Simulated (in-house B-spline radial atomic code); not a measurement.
**Te²⁰⁺: excited configurations in jj coupling**

Wanted: excitation energies of Te²⁰⁺ as differences of total energies (ΔSCF).

Method: Dirac-Hartree-Fock, average of configuration, Fermi nucleus, basis-set limit. Code: in-house B-spline radial atomic code version 1.

## 1. Starting point

| Property | Result |
| --- | --- |
| element | tellurium (Z = 52) |
| charge | +20 |
| electrons | 32 |
| configuration | 1s2 2s2 2p6 3s2 3p6 3d10 4s2 4p-2 |
| Hamiltonian | Dirac-Coulomb |
| nucleus | Fermi, rms radius 4.742 fm |

In configurations, a minus sign after the shell means j = l − 1/2 and a plus sign j = l + 1/2; the count of electrons follows.

Settings, as recorded:

```ini
Z = 52
electrons = 32.0
configuration = 1s2 2s2 2p6 3s2 3p6 3d10 4s2 4p-2
hamiltonian = dirac
method = hf
spin_polarised = False
nucleus = fermi
rms_radius = 4.7423
mass_number = 130
atomic_mass = 129.906222745
speed_of_light = 137.035999084
```

From the earlier run of the reference: total energy -6625.303628 hartree. Levels, eight at most:

```
orbital  occupation  energy (eV)  <r> (bohr)
  2p3/2           4     -4962.71      0.1063
  3s1/2           2     -1573.25      0.3168
  3p1/2           2     -1438.87      0.3069
  3p3/2           4     -1382.03      0.3183
  3d3/2           4     -1149.45      0.2884
  3d5/2           6     -1137.41      0.2918
  4s1/2           2      -647.57      0.6852
  4p1/2           2      -599.05      0.6967
```

## 2. Configuration 1s2 2s2 2p6 3s2 3p-2 3p+3 3d10 4s2 4p-2 4p+1

The settings differ from step 1 so:

```diff
@@ -2,3 +2,3 @@
 electrons = 32.0
-configuration = 1s2 2s2 2p6 3s2 3p6 3d10 4s2 4p-2
+configuration = 1s2 2s2 2p6 3s2 3p-2 3p+3 3d10 4s2 4p-2 4p+1
 hamiltonian = dirac
```

Main fields of the result record, rounded:

```text
{
  "status": "converged",
  "iterations": 9,
  "energy [hartree]": {"total": -6596.51432044, "kinetic": 6988.07354974, "nuclear": -15324.4908827, "coulomb": 1889.6013127, "exact_exchange": -149.698300142},
  "breit [hartree]": {"gaunt": 5.536188, "retardation": -0.5599442, "frequency_dependence": -0.05015739},
  "qed [hartree]": {"self_energy": 3.841001, "uehling": -0.5169976, "wichmann_kroll": 0.01144941},
  "recoil [hartree]": 0.01912909,
  "total_with_corrections [hartree]": -6588.23365165,
  "orbitals [hartree, bohr; first row names the columns]": [
    ["name", "occ", "eps", "<r>"],
    ["1s1/2", 2.0, -1198.6587, 0.027802],
    ["2s1/2", 2.0, -205.98343, 0.11904],
    ["2p1/2", 2.0, -194.0499, 0.10069],
    ["2p3/2", 4.0, -183.7623, 0.10636],
    ["3s1/2", 2.0, -58.551086, 0.31537],
    ["3p1/2", 2.0, -53.800096, 0.30514],
    ["3p3/2", 3.0, -51.75432, 0.31589],
    ["3d3/2", 4.0, -43.249169, 0.28592],
    ["3d5/2", 6.0, -42.710653, 0.28913],
    ["4s1/2", 2.0, -24.202258, 0.67853],
    ["4p1/2", 2.0, -22.345692, 0.68888],
    ["4p3/2", 1.0, -21.856201, 0.70548]
  ],
  "sum_r [bohr^k]": {"-1": 294.7055, "1": 9.427926, "2": 4.539529},
  "energy_minus_base [hartree]": 28.7893079,
  "energy_minus_base_with_corrections [hartree]": 28.7554067
}
```

It took 0.5 s on 1 thread, shared host.

energy_minus_base is the energy less that of the reference run.

## 3. 1s2 2s2 2p6 3s2 3p6 3d10 4s2 4p-1 8p-1

The settings differ from step 2 so:

```diff
@@ -2,3 +2,3 @@
 electrons = 32.0
-configuration = 1s2 2s2 2p6 3s2 3p-2 3p+3 3d10 4s2 4p-2 4p+1
+configuration = 1s2 2s2 2p6 3s2 3p6 3d10 4s2 4p-1 8p-1
 hamiltonian = dirac
```

Main fields:

```text
{
  "status": "converged",
  "iterations": 11,
  "energy [hartree]": {"total": -6607.51609688, "kinetic": 6998.08814547, "nuclear": -15340.6989944, "coulomb": 1887.65491701, "exact_exchange": -152.560164947},
  "breit [hartree]": {"gaunt": 5.557278, "retardation": -0.5637838, "frequency_dependence": -0.05161129},
  "qed [hartree]": {"self_energy": 3.842373, "uehling": -0.5167931, "wichmann_kroll": 0.01144497},
  "recoil [hartree]": 0.0191427,
  "total_with_corrections [hartree]": -6599.2180459,
  "orbitals [hartree, bohr; first row names the columns]": [
    ["name", "occ", "eps", "<r>"],
    ["1s1/2", 2.0, -1198.37, 0.027803],
    ["2s1/2", 2.0, -205.87231, 0.11908],
    ["2p1/2", 2.0, -193.86262, 0.10075],
    ["2p3/2", 4.0, -183.67187, 0.10628],
    ["3s1/2", 2.0, -58.967922, 0.31637],
    ["3p1/2", 2.0, -53.995576, 0.30709],
    ["3p3/2", 4.0, -51.946371, 0.31777],
    ["3d3/2", 4.0, -43.405731, 0.28778],
    ["3d5/2", 6.0, -42.97457, 0.29111],
    ["4s1/2", 2.0, -24.588838, 0.67992],
    ["4p1/2", 1.0, -22.919685, 0.69098],
    ["8p1/2", 1.0, -4.2438613, 3.6987]
  ],
  "sum_r [bohr^k]": {"-1": 295.0172, "1": 12.08576, "2": 18.86047},
  "energy_minus_base [hartree]": 17.7875315,
  "energy_minus_base_with_corrections [hartree]": 17.7710125
}
```

It took 1.2 s on 1 thread, shared host.

## 4. 1s2 2s2 2p6 3s2 3p6 3d10 4s1 4p+2 5p+1

The settings differ from step 3 so:

```diff
@@ -2,3 +2,3 @@
 electrons = 32.0
-configuration = 1s2 2s2 2p6 3s2 3p6 3d10 4s2 4p-1 8p-1
+configuration = 1s2 2s2 2p6 3s2 3p6 3d10 4s1 4p+2 5p+1
 hamiltonian = dirac
```

Main fields:

```text
{
  "status": "converged",
  "iterations": 9,
  "energy [hartree]": {"total": -6612.77368449, "kinetic": 7000.83803384, "nuclear": -15364.9427815, "coulomb": 1903.12629415, "exact_exchange": -151.795230987},
  "breit [hartree]": {"gaunt": 5.557028, "retardation": -0.5664464, "frequency_dependence": -0.05304401},
  "qed [hartree]": {"self_energy": 3.833016, "uehling": -0.5152915, "wichmann_kroll": 0.01141212},
  "recoil [hartree]": 0.01912738,
  "total_with_corrections [hartree]": -6604.48788256,
  "orbitals [hartree, bohr; first row names the columns]": [
    ["name", "occ", "eps", "<r>"],
    ["1s1/2", 2.0, -1197.788, 0.027804],
    ["2s1/2", 2.0, -205.2979, 0.11911],
    ["2p1/2", 2.0, -193.25645, 0.10078],
    ["2p3/2", 4.0, -183.14162, 0.10627],
    ["3s1/2", 2.0, -58.424924, 0.31694],
    ["3p1/2", 2.0, -53.4202, 0.30742],
    ["3p3/2", 4.0, -51.481396, 0.31763],
    ["3d3/2", 4.0, -42.873266, 0.28789],
    ["3d5/2", 6.0, -42.473679, 0.29126],
    ["4s1/2", 1.0, -24.274249, 0.68003],
    ["4p3/2", 2.0, -21.860441, 0.70519],
    ["5p3/2", 1.0, -12.245356, 1.2622]
  ],
  "sum_r [bohr^k]": {"-1": 295.4834, "1": 9.691492, "2": 5.434466},
  "energy_minus_base [hartree]": 12.5299439,
  "energy_minus_base_with_corrections [hartree]": 12.5011758
}
```

It took 0.64 s on 1 thread, shared host.

## 5. Configuration 1s2 2s2 2p6 3s2 3p-2 3p+3 3d10 4s2 4p-1 4p+1 6g+1

The settings differ from step 4 so:

```diff
@@ -2,3 +2,3 @@
 electrons = 32.0
-configuration = 1s2 2s2 2p6 3s2 3p6 3d10 4s1 4p+2 5p+1
+configuration = 1s2 2s2 2p6 3s2 3p-2 3p+3 3d10 4s2 4p-1 4p+1 6g+1
 hamiltonian = dirac
```

Main fields:

```text
{
  "status": "converged",
  "iterations": 9,
  "energy [hartree]": {"total": -6580.40960436, "kinetic": 6970.68780099, "nuclear": -15261.9672936, "coulomb": 1858.55075766, "exact_exchange": -147.68086941},
  "breit [hartree]": {"gaunt": 5.514012, "retardation": -0.5569885, "frequency_dependence": -0.05025398},
  "qed [hartree]": {"self_energy": 3.841764, "uehling": -0.5170611, "wichmann_kroll": 0.0114506},
  "recoil [hartree]": 0.01912356,
  "total_with_corrections [hartree]": -6572.14755824,
  "orbitals [hartree, bohr; first row names the columns]": [
    ["name", "occ", "eps", "<r>"],
    ["1s1/2", 2.0, -1199.836, 0.027801],
    ["2s1/2", 2.0, -207.04155, 0.11901],
    ["2p1/2", 2.0, -195.09967, 0.10068],
    ["2p3/2", 4.0, -184.83872, 0.10633],
    ["3s1/2", 2.0, -59.466691, 0.31495],
    ["3p1/2", 2.0, -54.680047, 0.30529],
    ["3p3/2", 3.0, -52.677591, 0.31535],
    ["3d3/2", 4.0, -44.179733, 0.28524],
    ["3d5/2", 6.0, -43.653513, 0.28847],
    ["4s1/2", 2.0, -24.758988, 0.67379],
    ["4p1/2", 1.0, -23.044634, 0.68207],
    ["4p3/2", 1.0, -22.476365, 0.69918],
    ["6g9/2", 1.0, -6.2251844, 2.0417]
  ],
  "sum_r [bohr^k]": {"-1": 293.5031, "1": 10.74906, "2": 8.673629},
  "energy_minus_base [hartree]": 44.894024,
  "energy_minus_base_with_corrections [hartree]": 44.8415001
}
```

It took 0.9 s on 1 thread, shared host.

## 6. Run with 1s2 2s2 2p6 3s2 3p6 3d-4 3d+5 4s2 4p-2 7p-1

The settings differ from step 5 so:

```diff
@@ -2,3 +2,3 @@
 electrons = 32.0
-configuration = 1s2 2s2 2p6 3s2 3p-2 3p+3 3d10 4s2 4p-1 4p+1 6g+1
+configuration = 1s2 2s2 2p6 3s2 3p6 3d-4 3d+5 4s2 4p-2 7p-1
 hamiltonian = dirac
```

Main fields:

```text
{
  "status": "converged",
  "iterations": 9,
  "energy [hartree]": {"total": -6589.41309329, "kinetic": 6982.18992715, "nuclear": -15276.0269636, "coulomb": 1854.05297263, "exact_exchange": -149.629029498},
  "breit [hartree]": {"gaunt": 5.561903, "retardation": -0.5639421, "frequency_dependence": -0.05155101},
  "qed [hartree]": {"self_energy": 3.844202, "uehling": -0.5170901, "wichmann_kroll": 0.01145176},
  "recoil [hartree]": 0.01916259,
  "total_with_corrections [hartree]": -6581.10895744,
  "orbitals [hartree, bohr; first row names the columns]": [
    ["name", "occ", "eps", "<r>"],
    ["1s1/2", 2.0, -1199.6963, 0.027805],
    ["2s1/2", 2.0, -207.29536, 0.11903],
    ["2p1/2", 2.0, -195.35769, 0.10071],
    ["2p3/2", 4.0, -185.05641, 0.10621],
    ["3s1/2", 2.0, -59.830516, 0.31462],
    ["3p1/2", 2.0, -54.98251, 0.30432],
    ["3p3/2", 4.0, -52.731727, 0.31567],
    ["3d3/2", 4.0, -44.458713, 0.28471],
    ["3d5/2", 5.0, -43.981045, 0.28799],
    ["4s1/2", 2.0, -24.907949, 0.67302],
    ["4p1/2", 2.0, -23.121313, 0.68211],
    ["7p1/2", 1.0, -5.7133138, 2.7227]
  ],
  "sum_r [bohr^k]": {"-1": 293.7735, "1": 11.43232, "2": 12.21848},
  "energy_minus_base [hartree]": 35.8905351,
  "energy_minus_base_with_corrections [hartree]": 35.8801009
}
```

Run time: 0.8 s. Hardware: 1 thread, shared host.

## 7. Configuration 1s2 2s2 2p6 3s2 3p6 3d10 4s2 4p+2

The settings differ from step 6 so:

```diff
@@ -2,3 +2,3 @@
 electrons = 32.0
-configuration = 1s2 2s2 2p6 3s2 3p6 3d-4 3d+5 4s2 4p-2 7p-1
+configuration = 1s2 2s2 2p6 3s2 3p6 3d10 4s2 4p+2
 hamiltonian = dirac
```

Main fields:

```text
{
  "status": "converged",
  "iterations": 9,
  "energy [hartree]": {"total": -6624.3385267, "kinetic": 7013.83066612, "nuclear": -15407.8956806, "coulomb": 1923.37248556, "exact_exchange": -153.645997818},
  "breit [hartree]": {"gaunt": 5.563709, "retardation": -0.5664875, "frequency_dependence": -0.05269573},
  "qed [hartree]": {"self_energy": 3.843371, "uehling": -0.5166343, "wichmann_kroll": 0.01144145},
  "recoil [hartree]": 0.01917807,
  "total_with_corrections [hartree]": -6616.03664481,
  "orbitals [hartree, bohr; first row names the columns]": [
    ["name", "occ", "eps", "<r>"],
    ["1s1/2", 2.0, -1197.0809, 0.027804],
    ["2s1/2", 2.0, -204.65698, 0.1191],
    ["2p1/2", 2.0, -192.59218, 0.10079],
    ["2p3/2", 4.0, -182.47279, 0.10629],
    ["3s1/2", 2.0, -57.872068, 0.31667],
    ["3p1/2", 2.0, -52.833712, 0.30771],
    ["3p3/2", 4.0, -50.890593, 0.31804],
    ["3d3/2", 4.0, -42.271111, 0.28833],
    ["3d5/2", 6.0, -41.870329, 0.29172],
    ["4s1/2", 2.0, -23.822841, 0.68514],
    ["4p3/2", 2.0, -21.567394, 0.71208]
  ],
  "sum_r [bohr^k]": {"-1": 296.3094, "1": 9.139541, "2": 4.217682},
  "energy_minus_base [hartree]": 0.965101679,
  "energy_minus_base_with_corrections [hartree]": 0.952413572
}
```

It took 0.48 s on 1 thread, shared host.

## 8. Run with 1s2 2s2 2p6 3s2 3p6 3d10 4s2 4p-1 4p+1

The settings differ from step 7 so:

```diff
@@ -2,3 +2,3 @@
 electrons = 32.0
-configuration = 1s2 2s2 2p6 3s2 3p6 3d10 4s2 4p+2
+configuration = 1s2 2s2 2p6 3s2 3p6 3d10 4s2 4p-1 4p+1
 hamiltonian = dirac
```

Main fields:

```text
{
  "status": "converged",
  "iterations": 9,
  "energy [hartree]": {"total": -6624.86615825, "kinetic": 7015.46329235, "nuclear": -15410.9447758, "coulomb": 1923.87425724, "exact_exchange": -153.25893205},
  "breit [hartree]": {"gaunt": 5.570226, "retardation": -0.5664603, "frequency_dependence": -0.0521128},
  "qed [hartree]": {"self_energy": 3.842492, "uehling": -0.5166798, "wichmann_kroll": 0.01144256},
  "recoil [hartree]": 0.01917013,
  "total_with_corrections [hartree]": -6616.55808076,
  "orbitals [hartree, bohr; first row names the columns]": [
    ["name", "occ", "eps", "<r>"],
    ["1s1/2", 2.0, -1197.0314, 0.027804],
    ["2s1/2", 2.0, -204.62372, 0.1191],
    ["2p1/2", 2.0, -192.59046, 0.10077],
    ["2p3/2", 4.0, -182.42331, 0.1063],
    ["3s1/2", 2.0, -57.843187, 0.31672],
    ["3p1/2", 2.0, -52.854672, 0.30754],
    ["3p3/2", 4.0, -50.838668, 0.31817],
    ["3d3/2", 4.0, -42.255373, 0.28839],
    ["3d5/2", 6.0, -41.833815, 0.29174],
    ["4s1/2", 2.0, -23.809855, 0.68518],
    ["4p1/2", 1.0, -22.095833, 0.69566],
    ["4p3/2", 1.0, -21.57607, 0.71216]
  ],
  "sum_r [bohr^k]": {"-1": 296.3681, "1": 9.123954, "2": 4.192798},
  "energy_minus_base [hartree]": 0.437470133,
  "energy_minus_base_with_corrections [hartree]": 0.430977625
}
```

Wall time 0.57 s (1 thread, shared host).

Radial density 4πr²n(r) and radial functions P(r) = rR(r):

```
r (bohr)      4πr²n    4s1/2    4p3/2
 0.00206      6.249   0.1264   0.0038
 0.00300      11.36   0.1697   0.0077
 0.00436      19.71   0.2216   0.0155
 0.00633      32.02   0.2779   0.0306
 0.00920      47.56   0.3276   0.0592
  0.0134      62.17   0.3471   0.1108
  0.0194      68.37   0.2995   0.1953
  0.0282      63.33   0.1415   0.3205
  0.0410      59.11  -0.1398   0.4666
  0.0595      72.54  -0.4533   0.5550
  0.0865      86.14  -0.5551   0.4352
   0.126      68.86  -0.1631  -0.0235
   0.183      59.75   0.5746  -0.6390
   0.265      69.58   0.8134  -0.7768
   0.385      39.16  -0.1130   0.0613
   0.560      13.42  -1.3062   1.2003
   0.813      6.479  -1.2355   1.2697
    1.18     0.7584  -0.4034   0.4825
    1.72   0.007656  -0.0362   0.0536
    2.49  3.165e-06  -0.0006   0.0012
```

Clear maxima of the radial density (full grid of the record): 0.019, 0.086, 0.27 bohr.

## 9. Energies above the reference

| net move | configuration | energy above the reference (eV) | with Breit, QED, recoil (eV) | largest <r> (bohr) |
| --- | --- | --- | --- | --- |
| 4p1/2 → 4p3/2 | 1s2 2s2 2p6 3s2 3p6 3d10 4s2 4p-1 4p+1 | 11.904 | 11.727 | 0.712 |
| 2×4p1/2 → 2×4p3/2 | 1s2 2s2 2p6 3s2 3p6 3d10 4s2 4p+2 | 26.262 | 25.916 | 0.712 |
| 2×4p1/2, 4s → 2×4p3/2, 5p3/2 | 1s2 2s2 2p6 3s2 3p6 3d10 4s1 4p+2 5p+1 | 340.96 | 340.17 | 1.26 |
| 4p1/2 → 8p1/2 | 1s2 2s2 2p6 3s2 3p6 3d10 4s2 4p-1 8p-1 | 484.02 | 483.57 | 3.70 |
| 3p3/2 → 4p3/2 | 1s2 2s2 2p6 3s2 3p-2 3p+3 3d10 4s2 4p-2 4p+1 | 783.40 | 782.47 | 0.705 |
| 3d5/2 → 7p1/2 | 1s2 2s2 2p6 3s2 3p6 3d-4 3d+5 4s2 4p-2 7p-1 | 976.63 | 976.35 | 2.72 |
| 3p3/2, 4p1/2 → 4p3/2, 6g9/2 | 1s2 2s2 2p6 3s2 3p-2 3p+3 3d10 4s2 4p-1 4p+1 6g+1 | 1221.63 | 1220.20 | 2.04 |

What this shows: The lowest of them is 4p1/2 → 4p3/2 at 11.904 eV and the highest 3p3/2, 4p1/2 → 4p3/2, 6g9/2 at 1221.63 eV. 3 of them lie more than 2 % above the ionisation threshold that Koopmans' theorem gives (599.05 eV), where such states can decay by emitting an electron. Two partly filled shells share a symmetry and can mix in the average, which may lower the energy, for: 2×4p1/2, 4s → 2×4p3/2, 5p3/2; 4p1/2 → 8p1/2; 3p3/2 → 4p3/2; 3p3/2, 4p1/2 → 4p3/2, 6g9/2. These are averages over configurations, without correlation, not spectroscopic levels.
